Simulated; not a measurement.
**BiB (CsCl type): how the settings move a single-point run**

Question: which choices in the input matter for BiB (CsCl type)?

Method: reference: DFT, PBE, all-electron LAPW, scalar-relativistic.

1 further run of the same task is left out (for a known fault of the program). Runs told in other sessions of the task aren't counted.

## 1. The structure to begin with

Symmetry: Pm-3m, No. 221, cubic system. Conventional cell: a = 2.804 Å, b = 2.804 Å, c = 2.804 Å, α = 90.00°, β = 90.00°, γ = 90.00°. Around B (site symmetry m-3m) lie 8 Bi at 2.43 Å. Bi (site symmetry m-3m) is surrounded by 8 B at 2.43 Å.

Structure file:

```
CELL_PARAMETERS angstrom
2.80399 0.00000 0.00000
0.00000 2.80399 0.00000
0.00000 0.00000 2.80399
ATOMIC_POSITIONS crystal
B 0.00000 0.00000 0.00000
Bi 0.50000 0.50000 0.50000
```

## 2. Reference

The input, input.yaml:

```yaml
crystal:
  lattice:
    - [2.8039901022, 0.0, 0.0]
    - [0.0, 2.8039901022, 0.0]
    - [0.0, 0.0, 2.8039901022]
  atoms:
    - { symbol: B, position: [0.0, 0.0, 0.0] }
    - { symbol: Bi, position: [0.5, 0.5, 0.5] }
kpoints:
  mp_grid: { grid: [13, 13, 13] }
  band_path:
    path:
      - [0.0, 0.0, 0.0]
      - [0.0, 0.5, 0.0]
      - [0.5, 0.5, 0.0]
      - [0.0, 0.0, 0.0]
      - [0.5, 0.5, 0.5]
      - [0.0, 0.5, 0.0]
      - [0.5, 0.5, 0.5]
      - [0.5, 0.5, 0.0]
    npoints: 8
scf:
  occupations: { method: fermi_dirac, width: 0.05 }
hamiltonian:
  xc: pbe
  pseudopotentials: { kind: all_electron, lapw: { basis_error: 0.001 } }
output:
  forces: true
  stress: true
  eigenvalues: true
  populations: true
  dos: { projected: true, de: 0.2, e_range: [-14, 8] }
```

Command:

```
dft run input.yaml --threads 1 --pin off --max-ram 2048MiB --backend cpu --events-out ev --progress --plain --runs-dir out
```

The main lines of its log:

```text
[...]
Basis set: ecut = 266.67854491512173 eV, 203 PW (Γ), exchange–correlation at level 2
[...]
k-points: 84 of 2197
[...]
SCF iter   1: F=—  HF=-586375.785866 eV  |F-HF|=—  |Δ(HF+E_count)|=         —  Δρ=7.13e-2  dr2=1.64e0  ethr=3.91e-3  ⟨swp⟩=2.0  Hψ=14085  notcnv=0
preconditioner: auto → none  [metal: Δε(μ)=0.054 eV  Ē_g=22.543 eV  σ=0.050 eV  W_gap=0.25  n_scr=6 (ndim 8)  ℏωp=33.6 eV  f_vac=0.000  D(μ)=0.60/eV (n_scr^D=0)  sad-step TF]
SCF iter   2: F=—  HF=-586375.137615 eV  |F-HF|=—  |Δ(HF+E_count)|=   6.48e-1  Δρ=3.39e-2  dr2=3.98e-1  ethr=3.90e-3  ⟨swp⟩=2.1  Hψ=6801  notcnv=0
[...]
SCF iter   7: F=—  HF=-586375.011477 eV  |F-HF|=—  |Δ(HF+E_count)|=   2.02e-6  Δρ=2.03e-5  dr2=1.10e-7  ethr=1.02e-8  ⟨swp⟩=2.2  Hψ=6433  notcnv=0
SCF iter   8: F=-586375.011477 eV  HF=-586375.011477 eV  |F-HF|=8.15e-10  |Δ(HF+E_count)|=   5.23e-8  Δρ=1.03e-6  dr2=1.29e-10  ethr=2.62e-10  ⟨swp⟩=2.4  Hψ=6458  notcnv=0
[...]
SCF converged after 8 iterations
Free energy (F): -586375.011477 eV
[...]
E sigma→0 (E₀):  -586375.009916 eV
[...]
Fermi energy:    28.715310 eV
[...]
  P = ⅓ Tr σ = 132.8567 GPa (1328.567 kbar)
[...]
```

Wall time 23 s (1 thread of Arm Neoverse V1, shared host); peak memory 0.38 GiB.

## 3. Changed: scf.algorithm direct_min, accuracy low

Changes to input.yaml since step 2:

```diff
@@ -23,2 +23,3 @@
   occupations: { method: fermi_dirac, width: 0.05 }
+  algorithm: direct_min
 hamiltonian:
@@ -31,2 +32,2 @@
   populations: true
-  dos: { projected: true, de: 0.2, e_range: [-14, 8] }
+accuracy: low
```

Command:

```
dft run input.yaml --threads 1 --pin off --max-ram 2048MiB --backend cpu --events-out ev --progress --plain --runs-dir out
```

Standard output, cut to the lines that bear on the results:

```text
B: projections on atomic orbitals take those of the free atom 1s2 2s2 2p1, of charge +0.00 (hamiltonian.pseudopotentials.projection_atoms)
Bi: projections on atomic orbitals take those of the free atom 1s2 2s2 2p6 3s2 3p6 3d10 4s2 4p6 4d10 4f14 5s2 5p6 5d10 6s2 6p3, of charge +0.00 (hamiltonian.pseudopotentials.projection_atoms)
LAPW: plane waves up to 8.366 Å⁻¹, error target 1.0e-3 eV per atom; small_component_spin mean_spin; B in spheres of 1.026 Å, 5 of its electrons in bands, Dirac shells []; Bi in spheres of 1.402 Å, 37 of its electrons in bands, Dirac shells []
[...]
Pseudopotentials: kind: all_electron
Pseudopotential: B, LAPW, valence charge 5, Koelling and Harmon's equation, gaussian nucleus
Pseudopotential: Bi, LAPW, valence charge 37, Koelling and Harmon's equation, gaussian nucleus
Functional definition: PBE
[...]
Crystal: 2 atoms, lattice volume = 22.046 Å³
Basis set: ecut = 266.67854491512173 eV, 203 PW (Γ), exchange–correlation at level 2
Bands: 26, of which v1, the nominal top of the filled ones, is band 21 counted from 1 (20 counted from 0)
Symmetry: 48 space group operations
Space group: Pm-3m (ITA 221), of the structure as read, at distance tolerance 2.8e-5 Å
k-points: 84 of 2197
[...]
SCF iter   1: F=—  HF=-586375.785864 eV  |F-HF|=—  |Δ(HF+E_count)|=         —  Δρ=7.13e-2  dr2=1.64e0  ethr=3.91e-3  ⟨swp⟩=2.0  Hψ=14085  notcnv=0
[...]
the basis was enlarged: its passes take 70.8 KiB over the memory plan, 1 of 1 planned eigensolver slots
[...]
SCF iter   6: F=-586375.011477 eV  HF=-586375.011477 eV  |F-HF|=2.00e-8  |Δ(HF+E_count)|=   2.80e-5  Δρ=4.99e-6  dr2=6.99e-9  ethr=3.25e-9  ⟨swp⟩=2.1  Hψ=6427  notcnv=0
[...]
NSCF: frozen V_eff on 57 k-points
SCF converged after 6 iterations
Stability not checked: this state was not tested for a lower state beside it, because a direct minimisation reached the state, and no test of it is asked (direct_minimisation; see scf.lower_state_search)
Free energy (F): -586375.011477 eV
[...]
E sigma→0 (E₀):  -586375.009916 eV
Entropy (-TS):   -0.003121 eV (-1.561 meV/atom)
Fermi energy:    28.715366 eV
[...]
--- Forces (eV/Å), atoms counted from 1 ---
  atom   1  B     -0.00000000     0.00000000    -0.00000000
  atom   2  Bi     0.00000000     0.00000000     0.00000000
[...]
--- Stress (GPa, compression-positive) ---
      132.857726       0.000000       0.000000
        0.000000     132.857726       0.000000
        0.000000       0.000000     132.857726
  P = ⅓ Tr σ = 132.8577 GPa (1328.577 kbar)
--- Band table (eV; the first three rows and the last of 84) ---
  k-point 0: bands = ["-145.1435", "-125.2692", "-120.2211", "-120.2211", "-120.2211", "-120.2178", "-120.2178", "-120.2178", "-120.2137", "-63.5881", "-63.5881", "-63.5881", "3.8280", "3.8280", "5.1231", "5.1231", "5.1231", "8.9655", "26.8203", "26.8203", "26.8203", "30.4060", "35.3699", [...]
--- Löwdin populations: 2 sites ---
  site symbol       q [e]
     0      B      5.9162
     1     Bi     81.9780
  spilling = 0.001202 (of n_electrons = 88.000000)
```

Wall time 41 s (1 thread of Arm Neoverse V1, shared host); peak memory 0.5 GiB.

Same state: the changed solver leaves the energy within 0.5 meV/atom.

## 4. Changed: preconditioner local_kerker, dr2_threshold 1.0e-09

Changes to input.yaml since step 2:

```diff
@@ -23,2 +23,4 @@
   occupations: { method: fermi_dirac, width: 0.05 }
+  mixing: { preconditioner: local_kerker }
+  convergence: { dr2_threshold: 1.0e-09 }
 hamiltonian:
@@ -31,2 +33 @@
   populations: true
-  dos: { projected: true, de: 0.2, e_range: [-14, 8] }
```

Command:

```
dft run input.yaml --threads 1 --pin off --max-ram 2048MiB --backend cpu --events-out ev --progress --plain --runs-dir out
```

Standard output, cut to the lines that bear on the results:

```text
B: projections on atomic orbitals take those of the free atom 1s2 2s2 2p1, of charge +0.00 (hamiltonian.pseudopotentials.projection_atoms)
Bi: projections on atomic orbitals take those of the free atom 1s2 2s2 2p6 3s2 3p6 3d10 4s2 4p6 4d10 4f14 5s2 5p6 5d10 6s2 6p3, of charge +0.00 (hamiltonian.pseudopotentials.projection_atoms)
LAPW: plane waves up to 8.366 Å⁻¹, error target 1.0e-3 eV per atom; small_component_spin mean_spin; B in spheres of 1.026 Å, 5 of its electrons in bands, Dirac shells []; Bi in spheres of 1.402 Å, 37 of its electrons in bands, Dirac shells []
[...]
[... 4 set-up lines as earlier in the session ...]
[...]
Crystal: 2 atoms, lattice volume = 22.046 Å³
[...]
SCF iter  10: F=-586375.011477 eV  HF=-586375.011477 eV  |F-HF|=3.49e-10  |Δ(HF+E_count)|=  4.66e-10  Δρ=3.66e-7  dr2=2.27e-11  ethr=4.03e-12  ⟨swp⟩=2.2  Hψ=6433  notcnv=0
[...]
NSCF: frozen V_eff on 57 k-points
SCF converged after 10 iterations
Free energy (F): -586375.011477 eV
[...]
E sigma→0 (E₀):  -586375.009916 eV
Entropy (-TS):   -0.003121 eV (-1.561 meV/atom)
Fermi energy:    28.715313 eV
[...]
--- Forces (eV/Å), atoms counted from 1 ---
  atom   1  B     -0.00000000     0.00000000     0.00000000
  atom   2  Bi     0.00000000     0.00000000     0.00000000
[...]
--- Stress (GPa, compression-positive) ---
      132.856635      -0.000000       0.000000
       -0.000000     132.856635       0.000000
        0.000000       0.000000     132.856635
  P = ⅓ Tr σ = 132.8566 GPa (1328.566 kbar)
--- Band table (eV; the first three rows and the last of 84) ---
[... band rows left out ...]
[...]
--- Löwdin populations: 2 sites ---
  site symbol       q [e]
     0      B      5.9162
     1     Bi     81.9780
  spilling = 0.001202 (of n_electrons = 88.000000)
```

Run time: 25 s. Hardware: 1 thread of Arm Neoverse V1, shared host; peak memory 0.38 GiB.

The changed mixing and convergence setting doesn't alter the result here (within 0.5 meV/atom).

## 5. Side by side

| run | ending | energy change | pressure (GPa) | gap (eV) | force (eV/Å) | cycles | time |
| --- | --- | --- | --- | --- | --- | --- | --- |
| reference | converged | 0 | 132.9 | 0.00 | 0.00 | 8 | 23 s |
| 1: scf.algorithm direct_min, accuracy low | converged | 0.0 meV/atom | 132.9 | 0.00 | 0.00 | 6 | 41 s |
| 2: preconditioner local_kerker, dr2_threshold 1.0e-09 | converged | 0.0 meV/atom | 132.9 | 0.00 | 0.00 | 10 | 25 s |

Times don't compare one to one where runs were asked for different outputs or read a saved state (see the inputs); cycles may leave out searches for a lower state.

Residual by cycle in the longest SCF loop of each run; runs are numbered as in the table. The quantity is the density residual dr2, in eV.

| cycle | reference | run 1 | run 2 |
| --- | --- | --- | --- |
| 1 | 1.64 | 1.64 | 1.64 |
| 2 | 0.398 | 0.0173 | 0.216 |
| 3 | 0.00265 | 3.8e-5 | 0.0476 |
| 4 | 2.1e-4 | 4.0e-6 | 0.00332 |
| 5 | 2.4e-5 | 1.4e-6 | 3.7e-4 |
| 6 | 4.3e-6 | 7.0e-9 | 5.7e-5 |
| 7 | 1.1e-7 | - | 1.2e-6 |
| 8 | 1.3e-10 | - | 1.9e-7 |
| 9 | - | - | 1.7e-9 |
| 10 | - | - | 2.3e-11 |

Of the converged runs whose energies compare with the reference's, none moves it noticeably. The structure is not at rest: the sound run finds 133 GPa, so these are no properties of the relaxed crystal. 
